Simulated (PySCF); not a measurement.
# GeH₇NSSi: core binding energies at several levels of theory, part 2 of 3

PySCF 2.14.0. Atoms count from 0. The steps go on from the part before.

## Step 6: X-ray photoelectron lines: PBE, X2C

The job: settings as JSON, then the geometry in Å.

```
{"job": {"kind": "xps", "xc": "PBE"}, "charge": 0, "multiplicity": 1}
Si    -1.362546     0.755888     0.907123
N     -0.416783    -0.101770    -0.277024
Ge     0.940328    -1.277233     0.082229
S      2.631695    -0.317806     1.182841
H     -1.348224    -0.071225     2.149734
H     -0.844857     2.122623     1.235253
H     -2.767777     0.917180     0.420054
H     -0.415260     0.257142    -1.227595
H      1.413824    -1.825848    -1.274155
H      0.447210    -2.367315     1.042531
H      2.912547     0.556365     0.192911
```

With the program's defaults for keys left out, this is: delta-SCF UKS PBE, pcX-2 on the ionised atom, pcseg-1 elsewhere, spin-free X2C.

What it wrote:

```text
ground state, core basis on atom 0 (Si), 154 functions
  cycle   1  E = -2841.50865746  |g| = 5.23e-01
  cycle   2  E = -2841.31042284  |g| = 1.03e+00
  cycle   3  E = -2841.56797303  |g| = 1.60e-01
  cycle   4  E = -2841.57454049  |g| = 5.25e-02
  cycle   5  E = -2841.57550187  |g| = 1.16e-02
  cycle   6  E = -2841.57554816  |g| = 2.76e-03
  cycle   7  E = -2841.57555088  |g| = 6.14e-04
  cycle   8  E = -2841.57555175  |g| = 1.32e-04
  E(ground) = -2841.57972310 Eh
hole in Si 1s of atom 0
  cycle   1  E = -2772.74463662  |g| = 4.42e+00
  cycle   2  E = -2771.03114495  |g| = 2.66e+00
  cycle   3  E = -2766.25321306  |g| = 2.51e+00
  cycle   4  E = -2773.61124827  |g| = 6.61e-01
  cycle   5  E = -2773.57195411  |g| = 7.22e-01
  cycle   6  E = -2773.81248528  |g| = 1.54e-01
  cycle   7  E = -2773.82742710  |g| = 3.34e-02
  cycle   8  E = -2773.82802084  |g| = 1.32e-02
  cycle   9  E = -2773.82814759  |g| = 4.60e-03
  cycle  10  E = -2773.82816361  |g| = 1.02e-03
  cycle  11  E = -2773.82816320  |g| = 2.55e-04
  E(ion) = -2773.83237827 Eh   <S^2> = 0.7514   hole on atom = 1.000   binding energy = 1843.499 eV
hole in Si 2p of atom 0
  cycle   1  E = -2837.33214421  |g| = 1.23e+00
  cycle   2  E = -2835.61269976  |g| = 1.67e+00
  cycle   3  E = -2837.19029848  |g| = 7.81e-01
  cycle   4  E = -2837.61796964  |g| = 2.72e-01
  cycle   5  E = -2837.63437312  |g| = 2.38e-01
  cycle   6  E = -2837.66000049  |g| = 3.66e-02
  cycle   7  E = -2837.66080685  |g| = 1.06e-02
  cycle   8  E = -2837.66088749  |g| = 3.24e-03
  cycle   9  E = -2837.66089510  |g| = 6.43e-04
  cycle  10  E = -2837.66089503  |g| = 2.64e-04
  E(ion) = -2837.66511626 Eh   <S^2> = 0.7516   hole on atom = 1.002   binding energy = 106.522 eV
  2p3/2 = 106.292 eV   2p1/2 = 106.916 eV
ground state, core basis on atom 1 (N), 143 functions
  cycle   1  E = -2841.52041219  |g| = 9.43e-02
  cycle   2  E = -2841.51964310  |g| = 6.54e-02
  cycle   3  E = -2841.51931055  |g| = 7.77e-02
  cycle   4  E = -2841.52066241  |g| = 6.62e-03
  cycle   5  E = -2841.52067998  |g| = 6.87e-04
  cycle   6  E = -2841.52068007  |g| = 1.62e-04
  E(ground) = -2841.52454931 Eh
hole in N 1s of atom 1
  cycle   1  E = -2825.97592137  |g| = 1.89e+00
  cycle   2  E = -2822.76433377  |g| = 2.91e+00
  cycle   3  E = -2826.32913935  |g| = 7.14e-01
  cycle   4  E = -2826.47260624  |g| = 5.50e-01
  cycle   5  E = -2826.68310871  |g| = 1.64e-01
  cycle   6  E = -2826.69912539  |g| = 4.89e-02
  cycle   7  E = -2826.70058048  |g| = 1.76e-02
  cycle   8  E = -2826.70078838  |g| = 2.51e-03
  cycle   9  E = -2826.70079066  |g| = 5.73e-04
  cycle  10  E = -2826.70079099  |g| = 1.60e-04
  E(ion) = -2826.70485783 Eh   <S^2> = 0.7596   hole on atom = 1.000   binding energy = 403.264 eV
ground state, core basis on atom 3 (S), 154 functions
  cycle   1  E = -2841.64064528  |g| = 3.56e-01
  cycle   2  E = -2841.63950567  |g| = 9.33e-02
  cycle   3  E = -2841.63439250  |g| = 1.72e-01
  cycle   4  E = -2841.64114182  |g| = 1.80e-02
  cycle   5  E = -2841.64121852  |g| = 4.06e-03
  cycle   6  E = -2841.64122304  |g| = 6.82e-04
  cycle   7  E = -2841.64122397  |g| = 2.56e-04
  E(ground) = -2841.64531406 Eh
hole in S 1s of atom 3
  cycle   1  E = -2749.55282343  |g| = 5.17e+00
  cycle   2  E = -2747.65378091  |g| = 2.83e+00
  cycle   3  E = -2735.28985442  |g| = 2.94e+00
  cycle   4  E = -2750.24117131  |g| = 7.66e-01
  cycle   5  E = -2750.64462541  |g| = 4.42e-01
  cycle   6  E = -2750.72258868  |g| = 2.95e-01
  cycle   7  E = -2750.76989189  |g| = 6.02e-02
  cycle   8  E = -2750.77117936  |g| = 3.86e-02
  cycle   9  E = -2750.77194455  |g| = 8.57e-03
  cycle  10  E = -2750.77198235  |g| = 2.41e-03
  cycle  11  E = -2750.77198523  |g| = 3.85e-04
  E(ion) = -2750.77607932 Eh   <S^2> = 0.7512   hole on atom = 1.000   binding energy = 2472.678 eV
hole in S 2p of atom 3
  cycle   1  E = -2835.01420321  |g| = 1.53e+00
  cycle   2  E = -2833.03660535  |g| = 1.91e+00
  cycle   3  E = -2834.92522055  |g| = 9.05e-01
  cycle   4  E = -2835.41073256  |g| = 2.55e-01
  cycle   5  E = -2835.43814585  |g| = 1.67e-01
  cycle   6  E = -2835.45217335  |g| = 2.64e-02
  cycle   7  E = -2835.45258096  |g| = 7.40e-03
  cycle   8  E = -2835.45260903  |g| = 2.52e-03
  cycle   9  E = -2835.45261179  |g| = 4.38e-04
  E(ion) = -2835.45676922 Eh   <S^2> = 0.7513   hole on atom = 1.001   binding energy = 168.399 eV
  2p3/2 = 168.119 eV   2p1/2 = 169.359 eV
```

It took 27 s on 1 thread of Arm Neoverse N1, shared host; peak memory 0.49 GiB.

The holes in one table. −ε is the ground-state orbital energy:

```
       hole  stands for                   environment  ΔSCF (eV; 2p as the shell's mean)  −ε (eV)   ⟨S²⟩
Si1s on Si0         Si0      silicon bonded to N, 3 H                            1843.50   1783.7  0.751
Si2p on Si0         Si0      silicon bonded to N, 3 H                             106.50     94.2  0.752
  N1s on N1          N1  nitrogen bonded to Ge, Si, H                             403.26    380.6  0.760
  S1s on S3          S3        sulfur bonded to Ge, H                            2472.68   2402.8  0.751
  S2p on S3          S3        sulfur bonded to Ge, H                             168.53    154.7  0.751
```

With the spin-orbit splitting: Si0 2p3/2 106.29, 2p1/2 106.92 eV; S3 2p3/2 168.12, 2p1/2 169.36 eV. The table gives each 2p level as the mean over the whole 2p shell (two parts 2p3/2, one part 2p1/2), which differs a little from the single hole in the log.

## Step 7: X-ray photoelectron lines: HF, X2C

The job, as its differences from that of step 6:

```diff
@@ -1,2 +1,2 @@
-{"job": {"kind": "xps", "xc": "PBE"}, "charge": 0, "multiplicity": 1}
+{"job": {"kind": "xps", "xc": "HF"}, "charge": 0, "multiplicity": 1}
 Si    -1.362546     0.755888     0.907123
```

Level: delta-SCF UKS HF, pcX-2 on the ionised atom, pcseg-1 elsewhere, spin-free X2C.

What it wrote:

```text
ground state, core basis on atom 0 (Si), 154 functions
  cycle   1  E = -2838.87837510  |g| = 3.69e-01
  cycle   2  E = -2838.92995047  |g| = 1.24e-01
  cycle   3  E = -2838.93521645  |g| = 4.52e-02
  cycle   4  E = -2838.93599189  |g| = 1.29e-02
  cycle   5  E = -2838.93604864  |g| = 3.28e-03
  cycle   6  E = -2838.93605530  |g| = 8.62e-04
  cycle   7  E = -2838.93605593  |g| = 2.50e-04
  E(ground) = -2838.93605593 Eh
hole in Si 1s of atom 0
  cycle   1  E = -2769.98482498  |g| = 4.32e+00
  cycle   2  E = -2770.93223473  |g| = 9.97e-01
  cycle   3  E = -2771.02646033  |g| = 8.49e-02
  cycle   4  E = -2771.02838659  |g| = 2.40e-02
  cycle   5  E = -2771.02865693  |g| = 7.71e-03
  cycle   6  E = -2771.02870207  |g| = 3.06e-03
  cycle   7  E = -2771.02871780  |g| = 1.56e-03
  cycle   8  E = -2771.02872467  |g| = 5.92e-04
  cycle   9  E = -2771.02872570  |g| = 2.13e-04
  E(ion) = -2771.02872570 Eh   <S^2> = 0.7545   hole on atom = 1.000   binding energy = 1847.853 eV
hole in Si 2p of atom 0
  cycle   1  E = -2834.69934760  |g| = 1.20e+00
  cycle   2  E = -2834.98658895  |g| = 3.89e-01
  cycle   3  E = -2835.01377479  |g| = 3.12e-02
  cycle   4  E = -2835.01428834  |g| = 1.35e-02
  cycle   5  E = -2835.01443265  |g| = 6.83e-03
  cycle   6  E = -2835.01449435  |g| = 3.61e-03
  cycle   7  E = -2835.01452471  |g| = 1.45e-03
  cycle   8  E = -2835.01453051  |g| = 4.29e-04
  E(ion) = -2835.01453051 Eh   <S^2> = 0.7597   hole on atom = 1.002   binding energy = 106.710 eV
  2p3/2 = 106.521 eV   2p1/2 = 107.116 eV
ground state, core basis on atom 1 (N), 143 functions
  cycle   1  E = -2838.88221445  |g| = 3.42e-02
  cycle   2  E = -2838.88235820  |g| = 8.07e-03
  cycle   3  E = -2838.88237023  |g| = 4.64e-03
  cycle   4  E = -2838.88237489  |g| = 5.05e-04
  cycle   5  E = -2838.88237504  |g| = 1.60e-04
  E(ground) = -2838.88237504 Eh
hole in N 1s of atom 1
  cycle   1  E = -2823.32804432  |g| = 1.85e+00
  cycle   2  E = -2823.72034082  |g| = 1.08e+00
  cycle   3  E = -2824.04233593  |g| = 1.15e-01
  cycle   4  E = -2824.04706264  |g| = 2.15e-02
  cycle   5  E = -2824.04759583  |g| = 1.16e-02
  cycle   6  E = -2824.04781477  |g| = 4.53e-03
  cycle   7  E = -2824.04784934  |g| = 1.41e-03
  cycle   8  E = -2824.04785259  |g| = 4.61e-04
  E(ion) = -2824.04785259 Eh   <S^2> = 0.7782   hole on atom = 1.000   binding energy = 403.668 eV
ground state, core basis on atom 3 (S), 154 functions
  cycle   1  E = -2838.99881396  |g| = 1.02e-01
  cycle   2  E = -2838.99908875  |g| = 1.93e-02
  cycle   3  E = -2838.99913843  |g| = 1.06e-02
  cycle   4  E = -2838.99916318  |g| = 1.03e-03
  cycle   5  E = -2838.99916368  |g| = 3.23e-04
  E(ground) = -2838.99916368 Eh
hole in S 1s of atom 3
  cycle   1  E = -2746.75918346  |g| = 5.05e+00
  cycle   2  E = -2747.80301745  |g| = 1.13e+00
  cycle   3  E = -2747.93731701  |g| = 1.22e-01
  cycle   4  E = -2747.94112172  |g| = 2.79e-02
  cycle   5  E = -2747.94144261  |g| = 8.21e-03
  cycle   6  E = -2747.94148701  |g| = 2.97e-03
  cycle   7  E = -2747.94149969  |g| = 1.35e-03
  cycle   8  E = -2747.94150414  |g| = 6.43e-04
  cycle   9  E = -2747.94150528  |g| = 2.92e-04
  E(ion) = -2747.94150528 Eh   <S^2> = 0.7539   hole on atom = 1.000   binding energy = 2477.805 eV
hole in S 2p of atom 3
  cycle   1  E = -2832.36645568  |g| = 1.49e+00
  cycle   2  E = -2832.73591764  |g| = 5.43e-01
  cycle   3  E = -2832.79095118  |g| = 3.42e-02
  cycle   4  E = -2832.79155430  |g| = 1.82e-02
  cycle   5  E = -2832.79172734  |g| = 5.91e-03
  cycle   6  E = -2832.79176643  |g| = 2.15e-03
  cycle   7  E = -2832.79177344  |g| = 7.49e-04
  cycle   8  E = -2832.79177461  |g| = 3.69e-04
  E(ion) = -2832.79177461 Eh   <S^2> = 0.7575   hole on atom = 1.001   binding energy = 168.912 eV
  2p3/2 = 168.537 eV   2p1/2 = 169.722 eV
```

It took 38 s on 1 thread of Arm Neoverse N1, shared host; peak memory 0.52 GiB.

The holes in one table. −ε is the ground-state orbital energy:

```csv
hole,stands for,environment,ΔSCF (eV; 2p as the shell's mean),−ε (eV),⟨S²⟩
Si1s on Si0,Si0,"silicon bonded to N, 3 H",1847.85,1876.3,0.755
Si2p on Si0,Si0,"silicon bonded to N, 3 H",106.72,115.3,0.760
N1s on N1,N1,"nitrogen bonded to Ge, Si, H",403.67,423.3,0.778
S1s on S3,S3,"sulfur bonded to Ge, H",2477.81,2510.0,0.754
S2p on S3,S3,"sulfur bonded to Ge, H",168.93,180.5,0.758
```

With the spin-orbit splitting: Si0 2p3/2 106.52, 2p1/2 107.12 eV; S3 2p3/2 168.54, 2p1/2 169.72 eV. The table gives each 2p level as the mean over the whole 2p shell (two parts 2p3/2, one part 2p1/2), which differs a little from the single hole in the log.

## Step 8: Core holes by ΔSCF: SCAN, X2C

The job, as its differences from that of step 7:

```diff
@@ -1,2 +1,2 @@
-{"job": {"kind": "xps", "xc": "HF"}, "charge": 0, "multiplicity": 1}
+{"job": {"kind": "xps", "basis": "pcX-1"}, "charge": 0, "multiplicity": 1}
 Si    -1.362546     0.755888     0.907123
```

Level: delta-SCF UKS SCAN, pcX-1 on the ionised atom, pcseg-1 elsewhere, spin-free X2C.

What it wrote:

```text
ground state, core basis on atom 0 (Si), 134 functions
  cycle   1  E = -2842.18111406  |g| = 5.21e-01
  cycle   2  E = -2842.05380007  |g| = 8.76e-01
  cycle   3  E = -2842.24212790  |g| = 1.17e-01
  cycle   4  E = -2842.24558487  |g| = 4.51e-02
  cycle   5  E = -2842.24624995  |g| = 9.78e-03
  cycle   6  E = -2842.24628628  |g| = 2.58e-03
  cycle   7  E = -2842.24628869  |g| = 8.71e-04
  cycle   8  E = -2842.24628929  |g| = 2.31e-04
  E(ground) = -2842.38521356 Eh
hole in Si 1s of atom 0
  cycle   1  E = -2773.31009177  |g| = 4.35e+00
  cycle   2  E = -2772.13535045  |g| = 2.34e+00
  cycle   3  E = -2768.07400600  |g| = 2.34e+00
  cycle   4  E = -2774.20532349  |g| = 5.51e-01
  cycle   5  E = -2774.24136761  |g| = 4.92e-01
  cycle   6  E = -2774.35667831  |g| = 8.89e-02
  cycle   7  E = -2774.36206384  |g| = 2.48e-02
  cycle   8  E = -2774.36239469  |g| = 1.01e-02
  cycle   9  E = -2774.36244694  |g| = 4.93e-03
  cycle  10  E = -2774.36246091  |g| = 8.74e-04
  cycle  11  E = -2774.36246052  |g| = 2.00e-04
  E(ion) = -2774.51017142 Eh   <S^2> = 0.7522   hole on atom = 1.000   binding energy = 1846.974 eV
hole in Si 2p of atom 0
  cycle   1  E = -2837.96674448  |g| = 1.23e+00
  cycle   2  E = -2836.67603786  |g| = 1.46e+00
  cycle   3  E = -2837.88279394  |g| = 7.28e-01
  cycle   4  E = -2838.25657813  |g| = 2.16e-01
  cycle   5  E = -2838.26915603  |g| = 1.86e-01
  cycle   6  E = -2838.28568012  |g| = 2.70e-02
  cycle   7  E = -2838.28609420  |g| = 9.23e-03
  cycle   8  E = -2838.28614949  |g| = 2.63e-03
  cycle   9  E = -2838.28615345  |g| = 7.81e-04
  cycle  10  E = -2838.28615346  |g| = 2.85e-04
  E(ion) = -2838.43677537 Eh   <S^2> = 0.7514   hole on atom = 1.003   binding energy = 107.442 eV
  2p3/2 = 107.211 eV   2p1/2 = 107.833 eV
ground state, core basis on atom 1 (N), 122 functions
  cycle   1  E = -2842.14901831  |g| = 4.89e-02
  cycle   2  E = -2842.14843767  |g| = 7.09e-02
  cycle   3  E = -2842.14947964  |g| = 1.58e-02
  cycle   4  E = -2842.14954578  |g| = 3.76e-03
  cycle   5  E = -2842.14954806  |g| = 1.03e-03
  cycle   6  E = -2842.14955291  |g| = 2.46e-04
  E(ground) = -2842.32800522 Eh
hole in N 1s of atom 1
  cycle   1  E = -2826.57294515  |g| = 1.87e+00
  cycle   2  E = -2824.89371995  |g| = 2.43e+00
  cycle   3  E = -2827.05947097  |g| = 6.11e-01
  cycle   4  E = -2827.14825163  |g| = 4.47e-01
  cycle   5  E = -2827.28842808  |g| = 1.13e-01
  cycle   6  E = -2827.29515743  |g| = 2.57e-02
  cycle   7  E = -2827.29557369  |g| = 1.00e-02
  cycle   8  E = -2827.29564183  |g| = 1.84e-03
  cycle   9  E = -2827.29564335  |g| = 7.66e-04
  cycle  10  E = -2827.29564245  |g| = 2.46e-04
  E(ion) = -2827.47383806 Eh   <S^2> = 0.7663   hole on atom = 1.000   binding energy = 404.202 eV
ground state, core basis on atom 3 (S), 134 functions
  cycle   1  E = -2842.29213772  |g| = 2.64e-01
  cycle   2  E = -2842.29100419  |g| = 8.04e-02
  cycle   3  E = -2842.28811413  |g| = 1.34e-01
  cycle   4  E = -2842.29273498  |g| = 5.99e-03
  cycle   5  E = -2842.29273693  |g| = 4.83e-03
  cycle   6  E = -2842.29274538  |g| = 2.93e-04
  E(ground) = -2842.45791436 Eh
hole in S 1s of atom 3
  cycle   1  E = -2750.06098112  |g| = 5.08e+00
  cycle   2  E = -2748.81198657  |g| = 2.41e+00
  cycle   3  E = -2741.33666399  |g| = 2.52e+00
  cycle   4  E = -2751.22894080  |g| = 2.64e-01
  cycle   5  E = -2751.25850357  |g| = 1.73e-01
  cycle   6  E = -2751.27726884  |g| = 4.42e-02
  cycle   7  E = -2751.27816543  |g| = 2.09e-02
  cycle   8  E = -2751.27834992  |g| = 6.57e-03
  cycle   9  E = -2751.27837308  |g| = 1.28e-03
  cycle  10  E = -2751.27837564  |g| = 4.59e-04
  E(ion) = -2751.43649937 Eh   <S^2> = 0.7514   hole on atom = 1.000   binding energy = 2476.819 eV
hole in S 2p of atom 3
  cycle   1  E = -2835.61803136  |g| = 1.51e+00
  cycle   2  E = -2834.18242796  |g| = 1.63e+00
  cycle   3  E = -2835.63376796  |g| = 8.17e-01
  cycle   4  E = -2836.03025190  |g| = 2.01e-01
  cycle   5  E = -2836.05391833  |g| = 1.13e-01
  cycle   6  E = -2836.06035368  |g| = 2.01e-02
  cycle   7  E = -2836.06057742  |g| = 4.60e-03
  cycle   8  E = -2836.06058520  |g| = 2.89e-03
  cycle   9  E = -2836.06059204  |g| = 5.57e-04
  cycle  10  E = -2836.06059366  |g| = 2.19e-04
  E(ion) = -2836.23390109 Eh   <S^2> = 0.7530   hole on atom = 1.001   binding energy = 169.364 eV
  2p3/2 = 169.140 eV   2p1/2 = 170.384 eV
```

Wall time 34 s (1 thread of Arm Neoverse N1, shared host); peak memory 0.41 GiB.

Binding energies by hole, beside the orbital energy of the ground state; the difference holds orbital relaxation and, for a density functional, its self-interaction error:

```csv
hole,stands for,environment,ΔSCF (eV; 2p as the shell's mean),−ε (eV),⟨S²⟩
Si1s on Si0,Si0,"silicon bonded to N, 3 H",1846.97,1793.7,0.752
Si2p on Si0,Si0,"silicon bonded to N, 3 H",107.42,96.5,0.751
N1s on N1,N1,"nitrogen bonded to Ge, Si, H",404.20,385.7,0.766
S1s on S3,S3,"sulfur bonded to Ge, H",2476.82,2414.8,0.751
S2p on S3,S3,"sulfur bonded to Ge, H",169.55,158.0,0.753
```

With the spin-orbit splitting: Si0 2p3/2 107.21, 2p1/2 107.83 eV; S3 2p3/2 169.14, 2p1/2 170.38 eV. The table gives each 2p level as the mean over the whole 2p shell (two parts 2p3/2, one part 2p1/2), which differs a little from the single hole in the log.

## Step 9: Core holes by ΔSCF: SCAN, X2C

The job, as its differences from that of step 8:

```diff
@@ -1,2 +1,2 @@
-{"job": {"kind": "xps", "basis": "pcX-1"}, "charge": 0, "multiplicity": 1}
+{"job": {"kind": "xps", "basis": "def2-TZVP"}, "charge": 0, "multiplicity": 1}
 Si    -1.362546     0.755888     0.907123
```

Level: delta-SCF UKS SCAN, def2-TZVP on the ionised atom, pcseg-1 elsewhere, spin-free X2C.

What it wrote:

```text
ground state, core basis on atom 0 (Si), 131 functions
  cycle   1  E = -2842.12884815  |g| = 5.25e-01
  cycle   2  E = -2841.99842618  |g| = 8.84e-01
  cycle   3  E = -2842.19038139  |g| = 1.21e-01
  cycle   4  E = -2842.19412973  |g| = 4.46e-02
  cycle   5  E = -2842.19477943  |g| = 9.79e-03
  cycle   6  E = -2842.19481473  |g| = 2.55e-03
  cycle   7  E = -2842.19481531  |g| = 9.73e-04
  cycle   8  E = -2842.19481820  |g| = 2.18e-04
  E(ground) = -2842.33466268 Eh
hole in Si 1s of atom 0
  cycle   1  E = -2773.24007783  |g| = 2.95e+00
  cycle   2  E = -2771.89126946  |g| = 2.01e+00
  cycle   3  E = -2769.40194847  |g| = 2.08e+00
  cycle   4  E = -2774.04302308  |g| = 4.56e-01
  cycle   5  E = -2774.09551207  |g| = 3.92e-01
  cycle   6  E = -2774.16756570  |g| = 8.64e-02
  cycle   7  E = -2774.17288163  |g| = 2.82e-02
  cycle   8  E = -2774.17333799  |g| = 1.02e-02
  cycle   9  E = -2774.17339122  |g| = 4.76e-03
  cycle  10  E = -2774.17340696  |g| = 8.19e-04
  cycle  11  E = -2774.17340613  |g| = 2.42e-04
  E(ion) = -2774.32169531 Eh   <S^2> = 0.7520   hole on atom = 1.000   binding energy = 1850.727 eV
hole in Si 2p of atom 0
  cycle   1  E = -2837.91555772  |g| = 1.18e+00
  cycle   2  E = -2836.45983169  |g| = 1.44e+00
  cycle   3  E = -2837.81906806  |g| = 7.23e-01
  cycle   4  E = -2838.19801077  |g| = 2.24e-01
  cycle   5  E = -2838.21211928  |g| = 1.96e-01
  cycle   6  E = -2838.23106996  |g| = 3.05e-02
  cycle   7  E = -2838.23161557  |g| = 9.74e-03
  cycle   8  E = -2838.23167414  |g| = 2.74e-03
  cycle   9  E = -2838.23168009  |g| = 6.43e-04
  cycle  10  E = -2838.23167915  |g| = 2.43e-04
  E(ion) = -2838.38422802 Eh   <S^2> = 0.7514   hole on atom = 1.003   binding energy = 107.497 eV
  2p3/2 = 107.273 eV   2p1/2 = 107.884 eV
ground state, core basis on atom 1 (N), 129 functions
  cycle   1  E = -2842.18129146  |g| = 2.23e-02
  cycle   2  E = -2842.18130495  |g| = 1.93e-02
  cycle   3  E = -2842.18139708  |g| = 9.96e-03
  cycle   4  E = -2842.18142215  |g| = 2.25e-03
  cycle   5  E = -2842.18142495  |g| = 6.54e-04
  cycle   6  E = -2842.18142197  |g| = 1.73e-04
  E(ground) = -2842.36051699 Eh
hole in N 1s of atom 1
  cycle   1  E = -2826.60073969  |g| = 1.81e+00
  cycle   2  E = -2824.84014972  |g| = 2.29e+00
  cycle   3  E = -2827.01373643  |g| = 6.76e-01
  cycle   4  E = -2827.18614465  |g| = 4.07e-01
  cycle   5  E = -2827.29688046  |g| = 1.33e-01
  cycle   6  E = -2827.30638563  |g| = 2.61e-02
  cycle   7  E = -2827.30680455  |g| = 1.12e-02
  cycle   8  E = -2827.30689261  |g| = 1.95e-03
  cycle   9  E = -2827.30689359  |g| = 8.38e-04
  cycle  10  E = -2827.30689590  |g| = 2.77e-04
  E(ion) = -2827.48529671 Eh   <S^2> = 0.7656   hole on atom = 1.000   binding energy = 404.775 eV
ground state, core basis on atom 3 (S), 131 functions
  cycle   1  E = -2842.18128680  |g| = 5.08e-02
  cycle   2  E = -2842.18074195  |g| = 6.12e-02
  cycle   3  E = -2842.18195239  |g| = 1.00e-02
  cycle   4  E = -2842.18196964  |g| = 2.58e-03
  cycle   5  E = -2842.18197186  |g| = 6.69e-04
  cycle   6  E = -2842.18197332  |g| = 3.55e-04
  E(ground) = -2842.34964809 Eh
hole in S 1s of atom 3
  cycle   1  E = -2749.92932737  |g| = 3.44e+00
  cycle   2  E = -2748.48332534  |g| = 2.14e+00
  cycle   3  E = -2741.86434064  |g| = 2.36e+00
  cycle   4  E = -2750.99218764  |g| = 1.82e-01
  cycle   5  E = -2750.99769552  |g| = 1.69e-01
  cycle   6  E = -2751.01292353  |g| = 4.07e-02
  cycle   7  E = -2751.01359490  |g| = 1.75e-02
  cycle   8  E = -2751.01377685  |g| = 4.50e-03
  cycle   9  E = -2751.01378839  |g| = 1.58e-03
  cycle  10  E = -2751.01378532  |g| = 3.94e-04
  E(ion) = -2751.17593227 Eh   <S^2> = 0.7513   hole on atom = 1.000   binding energy = 2480.963 eV
hole in S 2p of atom 3
  cycle   1  E = -2835.49990740  |g| = 1.46e+00
  cycle   2  E = -2833.83617005  |g| = 1.64e+00
  cycle   3  E = -2835.43528685  |g| = 8.75e-01
  cycle   4  E = -2835.89993658  |g| = 2.11e-01
  cycle   5  E = -2835.92808776  |g| = 1.26e-01
  cycle   6  E = -2835.93597368  |g| = 2.05e-02
  cycle   7  E = -2835.93620255  |g| = 5.88e-03
  cycle   8  E = -2835.93622158  |g| = 3.09e-03
  cycle   9  E = -2835.93622485  |g| = 6.21e-04
  cycle  10  E = -2835.93622769  |g| = 2.50e-04
  E(ion) = -2836.11228796 Eh   <S^2> = 0.7532   hole on atom = 1.001   binding energy = 169.727 eV
  2p3/2 = 169.490 eV   2p1/2 = 170.711 eV
```

Wall time 38 s (1 thread of Arm Neoverse N1, shared host); peak memory 0.41 GiB.

Binding energies by hole, beside the orbital energy of the ground state; the difference holds orbital relaxation and, for a density functional, its self-interaction error:

| hole | stands for | environment | ΔSCF (eV; 2p as the shell's mean) | −ε (eV) | ⟨S²⟩ |
| --- | --- | --- | --- | --- | --- |
| Si1s on Si0 | Si0 | silicon bonded to N, 3 H | 1850.73 | 1794.6 | 0.752 |
| Si2p on Si0 | Si0 | silicon bonded to N, 3 H | 107.48 | 96.5 | 0.751 |
| N1s on N1 | N1 | nitrogen bonded to Ge, Si, H | 404.78 | 385.8 | 0.766 |
| S1s on S3 | S3 | sulfur bonded to Ge, H | 2480.96 | 2416.0 | 0.751 |
| S2p on S3 | S3 | sulfur bonded to Ge, H | 169.90 | 158.2 | 0.753 |

With the spin-orbit splitting: Si0 2p3/2 107.27, 2p1/2 107.88 eV; S3 2p3/2 169.49, 2p1/2 170.71 eV. The table gives each 2p level as the mean over the whole 2p shell (two parts 2p3/2, one part 2p1/2), which differs a little from the single hole in the log.

(Part 2 of 3 ends here.)
